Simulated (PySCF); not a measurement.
# C2H12AlNSi2: magnetic properties

Wanted: magnetic properties for C2H12AlNSi2 (`[CH3][Al]([CH3])[N]([SiH3])[SiH3]`).

Programs: PySCF 2.14.0, with routines of our own; each step states its level. All values are computed. Atoms count from 0.

### 1 The system as given

18 atoms, charge 0, multiplicity 1; geometry from: GFN2-xTB.

### 2 Magnetic properties: GIAO BHandHLYP/pcSseg-1

The job: settings as JSON, then the geometry in Å.

```
{"job": {"kind": "mag", "xc": "BHandHLYP", "basis": "pcSseg-1", "isotopologues": 2}, "charge": 0, "multiplicity": 1}
C      1.957916     0.805421     1.410930
Al     0.927023     0.056479    -0.121802
C      1.611838    -0.563764    -1.887806
N     -0.890993    -0.069310     0.122808
Si    -1.618769    -1.554599     0.645209
Si    -1.891945     1.314717    -0.179373
H      3.037155     0.649095     1.324196
H      1.641013     0.367628     2.363904
H      1.801283     1.885706     1.507089
H      1.541386    -1.652797    -1.986708
H      2.659102    -0.297181    -2.057377
H      1.032271    -0.145397    -2.718060
H     -0.491497    -2.484188     0.837493
H     -2.548664    -2.069956    -0.364830
H     -2.344101    -1.363050     1.905159
H     -0.955228     2.372062    -0.601424
H     -2.613508     1.717471     1.032048
H     -2.863041     1.037980    -1.243113
```

Method: GIAO BHandHLYP/pcSseg-1 magnetisability, rotational g tensor and spin-rotation constants, non-relativistic, gas phase.

Launch:

```bash
OMP_NUM_THREADS=1 python excited_run.py task.json out
```

This one command runs all jobs of the session in turn.

Output:

```text
coarse grid: 15552 points
cycle   1  E = -959.4358590754  dE =  3.755e-02  |g| = 5.926e-01  |ddm| = 3.644e+00
cycle   2  E = -959.4296683942  dE =  6.191e-03  |g| = 6.282e-01  |ddm| = 9.118e-01
cycle   3  E = -959.5177842250  dE = -8.812e-02  |g| = 8.517e-02  |ddm| = 5.633e-01
cycle   4  E = -959.5192094748  dE = -1.425e-03  |g| = 3.400e-02  |ddm| = 9.567e-02
cycle   5  E = -959.5195056752  dE = -2.962e-04  |g| = 3.234e-03  |ddm| = 3.056e-02
cycle   6  E = -959.5195078166  dE = -2.141e-06  |g| = 4.730e-04  |ddm| = 4.474e-03
final grid: 133616 points
cycle   7  E = -959.5412923675  dE = -8.647e-06  |g| = 3.026e-03  |ddm| = 9.573e-03
cycle   8  E = -959.5412926476  dE = -2.802e-07  |g| = 2.867e-03  |ddm| = 4.717e-03
cycle   9  E = -959.5412945524  dE = -1.905e-06  |g| = 3.348e-04  |ddm| = 2.233e-03
cycle  10  E = -959.5412945740  dE = -2.163e-08  |g| = 8.466e-05  |ddm| = 2.962e-04
cycle  11  E = -959.5412945758  dE = -1.804e-09  |g| = 2.055e-05  |ddm| = 1.009e-04
cycle  12  E = -959.5412945760  dE = -1.110e-10  |g| = 2.552e-06  |ddm| = 2.805e-05
converged SCF energy = -959.5412945760

Magnetisability tensor (1e-30 J/T^2)
    -1383.34        6.89       -5.80
        6.89    -1459.25       17.32
       -5.80       17.32    -1420.19
isotropic -1420.93   principal values   -1466.69  -1413.89  -1382.19
isotropic susceptibility -85.570 1e-6 cm^3/mol

Inertial axes            a          b          c
rot. const./GHz      1.9118     1.1523     1.0395
chi total           -83.239    -88.008    -85.463
chi diamagnetic    -802.642  -1229.311  -1316.742
chi paramagnetic    719.403   1141.303   1231.279
quadrupole/D A       -0.520      4.197     -3.677
g nuclear            0.6190     0.6026     0.5885
g electronic        -0.6461    -0.6178    -0.6013
g total             -0.0271    -0.0153    -0.0128

Spin-rotation constants (kHz, H = +C I.J)
atom  isotope        aa         bb         cc
  1   27Al        1.698      0.795      0.586
  3    14N        0.054      0.057      0.017
  6     1H        0.003     -0.131     -0.117
  7     1H       -0.186     -0.114     -0.029
  8     1H       -0.223      0.000     -0.111
  9     1H       -0.222     -0.003     -0.110
 10     1H        0.008     -0.133     -0.117
 11     1H       -0.193     -0.109     -0.029
 12     1H       -0.036     -0.030     -0.096
 13     1H       -0.090     -0.090     -0.008
 14     1H       -0.079     -0.099     -0.006
 15     1H       -0.026     -0.034     -0.098
 16     1H       -0.085     -0.089     -0.012
 17     1H       -0.085     -0.101     -0.001
  0    13C*       0.201      0.125      0.109
  4   29Si*      -1.127     -0.584     -0.563
* in the singly substituted isotopologue

Isotopologues: g along a, b, c
2H    at 6,7,8,9,10,11,    -0.0220    -0.0127    -0.0109
13C   at 0                 -0.0268    -0.0150    -0.0126
```

It took 25 s on 1 thread of Intel Xeon 6975P-C, shared host; peak memory 0.82 GiB.

In short:

| quantity | value |
| --- | --- |
| magnetisability | -1421·10⁻³⁰ J/T² |
| molar susceptibility | -85.6·10⁻⁶ cm³/mol |
| rotational g (a, b, c) | -0.0271, -0.0153, -0.0128 |

### 3 Magnetic properties: common gauge origin X3LYP/6-31G* in dimethylsulfoxide

Settings changed since step 2:

```diff
@@ -1,2 +1,2 @@
-{"job": {"kind": "mag", "xc": "BHandHLYP", "basis": "pcSseg-1", "isotopologues": 2}, "charge": 0, "multiplicity": 1}
+{"job": {"kind": "mag", "xc": "X3LYP", "basis": "6-31G*", "gauge": [0, 0, 0], "solvent": "dimethylsulfoxide"}, "charge": 0, "multiplicity": 1}
 C      1.957916     0.805421     1.410930
```

Level: common gauge origin X3LYP/6-31G* magnetisability, non-relativistic, IEF-PCM dimethylsulfoxide.

Output:

```text
coarse grid: 15552 points
cycle   1  E = -959.4166115569  dE =  5.570e-02  |g| = 7.644e-01  |ddm| = 3.527e+00
cycle   2  E = -959.2451246694  dE =  1.715e-01  |g| = 1.115e+00  |ddm| = 1.623e+00
cycle   3  E = -959.5494029941  dE = -3.043e-01  |g| = 1.724e-01  |ddm| = 1.126e+00
cycle   4  E = -959.5564430855  dE = -7.040e-03  |g| = 3.386e-02  |ddm| = 1.724e-01
cycle   5  E = -959.5567502092  dE = -3.071e-04  |g| = 2.888e-03  |ddm| = 3.300e-02
cycle   6  E = -959.5567532348  dE = -3.026e-06  |g| = 4.214e-04  |ddm| = 6.112e-03
final grid: 133616 points
cycle   7  E = -959.4790623785  dE = -7.625e-06  |g| = 5.692e-03  |ddm| = 1.498e-02
cycle   8  E = -959.4790571218  dE =  5.257e-06  |g| = 7.403e-03  |ddm| = 1.122e-02
cycle   9  E = -959.4790708314  dE = -1.371e-05  |g| = 8.511e-04  |ddm| = 6.313e-03
cycle  10  E = -959.4790709945  dE = -1.631e-07  |g| = 1.249e-04  |ddm| = 7.617e-04
cycle  11  E = -959.4790709987  dE = -4.249e-09  |g| = 2.608e-05  |ddm| = 1.855e-04
cycle  12  E = -959.4790709990  dE = -2.303e-10  |g| = 4.737e-06  |ddm| = 4.128e-05
converged SCF energy = -959.4790709990

Magnetisability tensor (1e-30 J/T^2)
    -7693.49      180.14     -643.70
      180.14   -10654.65     -478.00
     -643.70     -478.00   -12588.94
isotropic -10312.36   principal values  -12768.86 -10577.00  -7591.23
isotropic susceptibility -621.025 1e-6 cm^3/mol

Inertial axes            a          b          c
rot. const./GHz      1.9118     1.1523     1.0395
chi total          -457.158   -640.117   -765.800
chi diamagnetic    -799.657  -1226.083  -1314.134
chi paramagnetic    342.499    585.967    548.334
quadrupole/D A       -0.596      3.709     -3.113
```

Wall time 7.8 s (1 thread of Intel Xeon 6975P-C, shared host); peak memory 0.7 GiB.

A normal end doesn't make this result sound: a common gauge origin replaces GIAOs, so the magnetic properties depend on where the origin lies.

### 4 Magnetic properties: GIAO CAM-B3LYP/def2-SVP, grid 3

Settings changed since step 3:

```diff
@@ -1,2 +1,2 @@
-{"job": {"kind": "mag", "xc": "X3LYP", "basis": "6-31G*", "gauge": [0, 0, 0], "solvent": "dimethylsulfoxide"}, "charge": 0, "multiplicity": 1}
+{"job": {"kind": "mag", "xc": "CAM-B3LYP", "basis": "def2-SVP", "grid": 3, "scf": {"guess": "huckel"}}, "charge": 0, "multiplicity": 1}
 C      1.957916     0.805421     1.410930
```

Level: GIAO CAM-B3LYP/def2-SVP magnetisability, rotational g tensor and spin-rotation constants, non-relativistic, gas phase.

Output:

```text
final grid: 217376 points
cycle   1  E = -958.4421779522  dE = -1.320e+00  |g| = 1.801e+00  |ddm| = 4.330e+00
cycle   2  E = -958.4426578186  dE = -4.799e-04  |g| = 1.741e+00  |ddm| = 3.087e+00
cycle   3  E = -959.2245138260  dE = -7.819e-01  |g| = 2.771e-01  |ddm| = 1.736e+00
cycle   4  E = -959.2403875590  dE = -1.587e-02  |g| = 1.054e-01  |ddm| = 3.422e-01
cycle   5  E = -959.2429482905  dE = -2.561e-03  |g| = 1.271e-02  |ddm| = 9.156e-02
cycle   6  E = -959.2430040430  dE = -5.575e-05  |g| = 1.993e-03  |ddm| = 2.238e-02
cycle   7  E = -959.2430061096  dE = -2.067e-06  |g| = 4.889e-04  |ddm| = 5.151e-03
cycle   8  E = -959.2430062261  dE = -1.165e-07  |g| = 1.240e-04  |ddm| = 1.221e-03
cycle   9  E = -959.2430062339  dE = -7.785e-09  |g| = 2.235e-05  |ddm| = 3.300e-04
cycle  10  E = -959.2430062341  dE = -2.744e-10  |g| = 4.632e-06  |ddm| = 5.797e-05
converged SCF energy = -959.2430062341

Magnetisability tensor (1e-30 J/T^2)
    -1373.02        7.84       -8.44
        7.84    -1463.26       15.92
       -8.44       15.92    -1429.35
isotropic -1421.88   principal values   -1470.68  -1423.51  -1371.44
isotropic susceptibility -85.627 1e-6 cm^3/mol

Inertial axes            a          b          c
rot. const./GHz      1.9118     1.1523     1.0395
chi total           -82.591    -88.248    -86.043
chi diamagnetic    -801.037  -1227.205  -1315.651
chi paramagnetic    718.446   1138.957   1229.607
quadrupole/D A       -0.527      3.338     -2.811
g nuclear            0.6190     0.6026     0.5885
g electronic        -0.6453    -0.6166    -0.6005
g total             -0.0263    -0.0140    -0.0119

Spin-rotation constants (kHz, H = +C I.J)
atom  isotope        aa         bb         cc
  1   27Al        1.605      0.703      0.558
  3    14N        0.055      0.054      0.018
  6     1H        0.006     -0.132     -0.118
  7     1H       -0.188     -0.116     -0.029
  8     1H       -0.228      0.002     -0.113
  9     1H       -0.227     -0.000     -0.112
 10     1H        0.011     -0.135     -0.118
 11     1H       -0.196     -0.111     -0.029
 12     1H       -0.034     -0.029     -0.096
 13     1H       -0.090     -0.090     -0.008
 14     1H       -0.079     -0.099     -0.006
 15     1H       -0.023     -0.033     -0.098
 16     1H       -0.085     -0.089     -0.012
 17     1H       -0.085     -0.101     -0.001
  0    13C*       0.184      0.108      0.097
  4   29Si*      -0.989     -0.505     -0.495
* in the singly substituted isotopologue
```

Wall time 36 s (1 thread of Intel Xeon 6975P-C, shared host); peak memory 0.8 GiB.

In short:

| quantity | value |
| --- | --- |
| magnetisability | -1422·10⁻³⁰ J/T² |
| molar susceptibility | -85.6·10⁻⁶ cm³/mol |
| rotational g (a, b, c) | -0.0263, -0.0140, -0.0119 |

### 5 Magnetic properties side by side

| level | ξ (10⁻³⁰ J/T²) | g(a) | g(b) | gap (eV) | functions | time |
| --- | --- | --- | --- | --- | --- | --- |
| GIAO BHandHLYP/pcSseg-1 | -1421 | -0.0271 | -0.0153 | 8.32 | 183 | 25 s |
| GIAO CAM-B3LYP/def2-SVP, grid 3 | -1422 | -0.0263 | -0.0140 | 8.65 | 156 | 36 s |

### 6 Results

| quantity | value |
| --- | --- |
| magnetisability (step 2, GIAO BHandHLYP/pcSseg-1) | -1421·10⁻³⁰ J/T² |
| molar susceptibility (step 2, GIAO BHandHLYP/pcSseg-1) | -85.6·10⁻⁶ cm³/mol |
| rotational g (a, b, c) (step 2, GIAO BHandHLYP/pcSseg-1) | -0.0271, -0.0153, -0.0128 |
| magnetisability over the levels | -1422 to -1421·10⁻³⁰ J/T² |
| runs | 0 failed, 1 ended on unsound input |

In words: The geometry comes from tight binding, which is rough for metal atoms, and these values hang on it. The magnetisability spreads by 0.1 % over 2 levels, from GIAO CAM-B3LYP/def2-SVP, grid 3 (36 s) to GIAO BHandHLYP/pcSseg-1 (25 s); the runs took 25 s to 36 s. Two levels can agree by chance, so this spread shows no convergence. Vibrational averaging and real surroundings are missing from these values.
